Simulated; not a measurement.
Run this with the Python package of the program (0.2.0) and show what comes out.

`bend.py`:
```python
import dft as az
from ase import Atoms

atoms = Atoms(["C", "Si", "O", "Br", "H", "H", "H", "H"], positions=[
    [-0.6181, 0.6761, -0.5543],
    [-0.0697, -0.9448, -0.0373],
    [0.1169, -1.0584, 1.5927],
    [1.9987, -1.2759, -0.9487],
    [0.0271, 1.505, -0.2778],
    [-0.7775, 0.7929, -1.6548],
    [-1.615, 0.9477, -0.119],
    [1.0297, -0.6996, 1.9434],
])

first = az.Crystal.molecule_from_ase(atoms).calculation()
first = first.basis(gaussian="def2-SVP").functional("hf")
first = first.spin("collinear", total=1)
first = first.relax(force_tolerance=0.02, max_steps=80)
atoms.positions = first.run(threads=1).report["positions_ang"]

rows = []
for angle in [85, 95, 105, 115, 125, 140, 160]:
    bent = atoms.copy()
    bent.set_angle(1, 2, 7, angle, indices=[7])
    base = az.Crystal.molecule_from_ase(bent).calculation()
    base = base.basis(gaussian="def2-SVP").functional("hf")
    base = base.spin("collinear", total=1)
    rows.append((angle, base.run(threads=1).report["free_energy_ev"]))
floor = min(e for _, e in rows)
for angle, e in rows:
    print(f"angle Si1-O2-H7 = {angle:3d} deg   {1000 * (e - floor):9.1f} meV")
```

```console
$ python bend.py
angle Si1-O2-H7 =  85 deg       621.6 meV
angle Si1-O2-H7 =  95 deg       285.1 meV
angle Si1-O2-H7 = 105 deg        91.7 meV
angle Si1-O2-H7 = 115 deg         6.1 meV
angle Si1-O2-H7 = 125 deg         0.0 meV
angle Si1-O2-H7 = 140 deg        85.2 meV
angle Si1-O2-H7 = 160 deg       256.8 meV
```

Caveats:
- The scan is rigid, and the energies are electronic, in a modest basis. The zero is the lowest point of the grid, which needn't be the minimum.
- Hardware and time: 85 s on 1 thread of Arm Neoverse V1, on a shared host, peak memory 0.34 GiB.
